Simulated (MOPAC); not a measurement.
**PM7 run of CHClFNSi (SMILES N#C[SiH](F)Cl)**

What is the adiabatic ionisation energy of CHClFNSi at PM7? 

The calculation is run with MOPAC 23.2.5.

**1. The molecule**

CHClFNSi has 6 atoms, charge 0, and is taken as a singlet. SMILES: `N#C[SiH](F)Cl`. All atoms were displaced at random from a relaxed shape. The run starts from this shape.

Bond lengths: N1–C2 1.184 Å, C2–Si3 1.807 Å, Si3–F4 1.581 Å, Si3–Cl5 2.010 Å, Si3–H6 1.437 Å. Angles: N1–C2–Si3 177.2°, C2–Si3–F4 106.6°, C2–Si3–Cl5 107.7°, F4–Si3–Cl5 109.7°, C2–Si3–H6 110.4°, F4–Si3–H6 110.0°, Cl5–Si3–H6 112.3°.

**2. A structure relaxation at PM7**

job.mop reads:

```
PM7 MULLIK BONDS DISP CYCLES=300 GNORM=0.01 AUX(PRECISION=6) THREADS=1
optimise of CHClFNSi

N     -1.978788 1     0.309023 1     1.405389 1
C     -1.017820 1     0.175504 1     0.727572 1
Si     0.401121 1    -0.004134 1    -0.377531 1
F      1.477975 1     1.052726 1     0.094792 1
Cl     1.128071 1    -1.863616 1    -0.141222 1
H      0.014124 1     0.260286 1    -1.735958 1
```

The run is started by

```bash
mopac job.mop
```

job.out:

```text
MOPAC v23.2.5
PM7 CALCULATION RESULTS
[...]
 *  GNORM      - EXIT WHEN GRADIENT NORM DROPS BELOW 0.010
[...]
           Empirical Formula: C H N Si F Cl  =     6 atoms
      MOLECULAR POINT GROUP   :   C1
[...]
 CYCLE:     1 TIME:   0.008 TIME LEFT:  2.00D  GRAD.:   108.608 HEAT: -113.9072
[...]
 CYCLE:    38 TIME:   0.000 TIME LEFT:  2.00D  GRAD.:     0.051 HEAT: -116.1766
[...]
     SCF FIELD WAS ACHIEVED
[...]
                              SUM =       -116.17664 KCAL/MOL = FINAL HEAT OF FORMATION
          TOTAL ENERGY            =      -1159.73529 EV
          ELECTRONIC ENERGY       =      -2787.01468 EV
          CORE-CORE REPULSION     =       1627.27939 EV
          COSMO AREA              =        122.38 SQUARE ANGSTROMS
          COSMO VOLUME            =        110.40 CUBIC ANGSTROMS
          GRADIENT NORM           =          0.05089          =       0.02078 PER ATOM
          IONIZATION POTENTIAL    =         12.263251 EV
          HOMO LUMO ENERGIES (EV) =        -12.263 -1.579
          NO. OF FILLED LEVELS    =         14
          MOLECULAR WEIGHT        =        109.5625         POINT GROUP:  C1
[...]
                             CARTESIAN COORDINATES
   1    N       -1.938704958     0.292401725     1.398563705
   2    C       -1.026785540     0.186263476     0.694536951
   3   Si        0.377322200     0.006030081    -0.353231917
   4    F        1.480431922     1.018675853     0.094349754
   5   Cl        1.129555347    -1.841851591    -0.135997304
   6    H        0.001807788     0.250201777    -1.753810693
           Empirical Formula: C H N Si F Cl  =     6 atoms
      MOLECULAR POINT GROUP   :   C1
[...]
              NET ATOMIC CHARGES AND DIPOLE CONTRIBUTIONS
  ATOM NO.   TYPE          CHARGE      No. of ELECS.   s-Pop       p-Pop       d-Pop
    1          N          -0.154251        5.1543     1.82243     3.33182
    2          C          -0.029134        4.0291     1.16112     2.86801
    3         Si           0.451439        3.5486     0.85019     2.44363     0.25474
    4          F          -0.290740        7.2907     1.91984     5.37090
    5         Cl          -0.106404        7.1064     1.98047     5.12250     0.00344
    6          H           0.129090        0.8709     0.87091
 DIPOLE           X         Y         Z       TOTAL
 POINT-CHG.    -0.245    -0.556    -3.049     3.109
 HYBRID         0.785     0.406     0.779     1.178
 SUM            0.540    -0.150    -2.270     2.338
[...]
 * JOB ENDED NORMALLY *
[...]
```

It took 0.16 s on 1 thread of Arm Neoverse V2, shared host.

Step by step:

```
step  energy from the first frame kept (eV)  largest force (eV/Å)
   0                                 0.0000                3.4945
   2                                -0.0835                0.5822
   4                                -0.0962                0.1642
   6                                -0.0981                0.1525
   8                                -0.0983                0.0220
  10                                -0.0984                0.0187
  12                                -0.0984                0.0060
  14                                -0.0984                0.0070
  16                                -0.0984                0.0180
  18                                -0.0984                0.0035
  20                                -0.0984                0.0012
  22                                -0.0984                0.0061
  24                                -0.0983                0.0167
  26                                -0.0984                0.0016
  28                                -0.0984                0.0016
  30                                -0.0984                0.0011
  32                                -0.0981                0.0467
  34                                -0.0984                0.0016
  36                                -0.0984                0.0018
  37                                -0.0984                0.0012
```

After the run. Bond lengths: N1–C2 1.157 Å, C2–Si3 1.761 Å, Si3–F4 1.563 Å, Si3–Cl5 2.007 Å, Si3–H6 1.470 Å. Angles: N1–C2–Si3 178.9°, C2–Si3–F4 109.0°, C2–Si3–Cl5 109.2°, F4–Si3–Cl5 107.5°, C2–Si3–H6 110.2°, F4–Si3–H6 110.2°, Cl5–Si3–H6 110.6°.

**3. The doublet cation: a geometry optimisation at PM7**

chclfnsi.mop reads:

```
PM7 DISP DOUBLET GNORM=0.05 UHF CHARGE=1 CYCLES=300 AUX(PRECISION=6) T=10M THREADS=1
CHClFNSi, PM7

N -1.938705 1 0.292402 1 1.398564 1
C -1.026786 1 0.186263 1 0.694537 1
Si 0.377322 1 0.006030 1 -0.353232 1
F 1.480432 1 1.018676 1 0.094350 1
Cl 1.129555 1 -1.841852 1 -0.135997 1
H 0.001808 1 0.250202 1 -1.753811 1
```

The run is started by

```bash
mopac chclfnsi.mop
```

chclfnsi.out:

```text
MOPAC v23.2.5
PM7 CALCULATION RESULTS
[...]
 *  GNORM      - EXIT WHEN GRADIENT NORM DROPS BELOW 0.050
[...]
           Empirical Formula: C H N Si F Cl  =     6 atoms
      MOLECULAR POINT GROUP   :   C1
[...]
 CYCLE:     1 TIME:   0.047 TIME LEFT: 10.00M  GRAD.:    82.507 HEAT:  160.0825
[...]
 CYCLE:   104 TIME:   0.008 TIME LEFT:  9.99M  GRAD.:     0.094 HEAT:  155.1606
[...]
     SCF FIELD WAS ACHIEVED
[...]
                              SUM =        155.16060 KCAL/MOL = FINAL HEAT OF FORMATION
          TOTAL ENERGY            =      -1147.96930 EV
          ELECTRONIC ENERGY       =      -2769.09901 EV
          CORE-CORE REPULSION     =       1621.12971 EV
          COSMO AREA              =        123.05 SQUARE ANGSTROMS
          COSMO VOLUME            =        111.68 CUBIC ANGSTROMS
          GRADIENT NORM           =          0.09357          =       0.03820 PER ATOM
          IONIZATION POTENTIAL    =         17.993325 EV
          ALPHA SOMO LUMO (EV)    =        -17.993 -7.897
          BETA  SOMO LUMO (EV)    =        -18.012-11.121
          NO. OF ALPHA ELECTRONS  =         14
          NO. OF BETA  ELECTRONS  =         13
          MOLECULAR WEIGHT        =        109.5625         POINT GROUP:  C1
[...]
                             CARTESIAN COORDINATES
   1    N       -1.918022656     0.204138071     1.406692582
   2    C       -1.013000338     0.147703092     0.686084460
   3   Si        0.345513686     0.138704535    -0.382803873
   4    F        1.537950425     1.000619658     0.073643210
   5   Cl        1.085501452    -1.863046467    -0.081631802
   6    H        0.056580108     0.216086271    -1.831363221
           Empirical Formula: C H N Si F Cl  =     6 atoms
      MOLECULAR POINT GROUP   :   C1
[...]
              NET ATOMIC CHARGES AND DIPOLE CONTRIBUTIONS
  ATOM NO.   TYPE          CHARGE      No. of ELECS.   s-Pop       p-Pop       d-Pop
    1          N           0.058980        4.9410     1.81852     3.12250
    2          C          -0.145629        4.1456     1.13513     3.01050
    3         Si           0.545530        3.4545     0.88820     2.32329     0.24298
    4          F          -0.222074        7.2221     1.91769     5.30438
    5         Cl           0.582507        6.4175     1.98354     4.42959     0.00437
    6          H           0.180686        0.8193     0.81931
 DIPOLE           X         Y         Z       TOTAL
 POINT-CHG.     0.831    -4.096    -3.588     5.508
 HYBRID         0.791     0.713     0.666     1.256
 SUM            1.623    -3.382    -2.922     4.755
[...]
                    (S**2)  =    0.751183
[...]
 * JOB ENDED NORMALLY *
[...]
```

Wall time 0.62 s (1 thread of Arm Neoverse V2, shared host).

The path in brief:

```
step  energy from the first frame kept (eV)  largest force (eV/Å)
   0                                 0.0000                2.9762
   5                                -0.2007                0.2989
  10                                -0.2108                0.0825
  15                                -0.2125                0.1183
  20                                -0.2129                0.0324
  25                                -0.2131                0.0180
  30                                -0.2131                0.0174
  35                                -0.2132                0.0084
  40                                -0.2133                0.0021
  45                                -0.2133                0.0029
  50                                -0.2133                0.0017
  55                                -0.2133                0.0018
  60                                -0.2133                0.0018
  65                                -0.2132                0.0832
  70                                -0.2134                0.0035
  75                                -0.2133                0.0185
  80                                -0.2134                0.0078
  85                                -0.2134                0.0173
  90                                -0.2134                0.0026
  95                                -0.2134                0.0087
 100                                -0.2134                0.0023
 103                                -0.2134                0.0023
```

After the run. Bond lengths: N1–C2 1.158 Å, C2–Si3 1.729 Å, Si3–F4 1.541 Å, Si3–Cl5 2.155 Å, Si3–H6 1.479 Å. Angles: N1–C2–Si3 177.5°, C2–Si3–F4 115.0°, C2–Si3–Cl5 100.9°, F4–Si3–Cl5 102.3°, C2–Si3–H6 116.9°, F4–Si3–H6 114.3°, Cl5–Si3–H6 104.6°.

**4. Outcome**

Level: PM7.

| quantity | value |
| --- | --- |
| run 1, PM7: total energy at the end | -42.61949 Eh |
| run 1, PM7: dipole moment | 2.34 D |
| run 1, PM7: HOMO energy | -12.26 eV |
| run 1, PM7: LUMO energy | -1.58 eV |
| run 1, PM7: HOMO–LUMO gap | 10.68 eV |
| run 1, PM7: dispersion energy | -1.47 kJ/mol |
| run 1, PM7: heat of formation | -116.2 kcal/mol |
| doublet cation: total energy at the end | -42.18709 Eh |
| doublet cation: HOMO energy (over α and β) | -17.99 eV |
| doublet cation: dispersion energy | -1.44 kJ/mol |
| doublet cation: heat of formation | 155.2 kcal/mol |
| doublet cation: ⟨S²⟩ | 0.751 |
| adiabatic ionisation energy (to the doublet cation, no zero-point term) | 11.766 eV |

What this shows: The adiabatic ionisation energy (to the doublet cation, no zero-point term) is 11.77 eV (1135 kJ/mol). The optimisation (run 1, PM7) took 37 steps and changed the energy by -0.098 eV. Mulliken charges (run 1, PM7) run from -0.38 on F4 to +1.07 on Si3. The optimisation (doublet cation) took 103 steps and changed the energy by -0.213 eV.
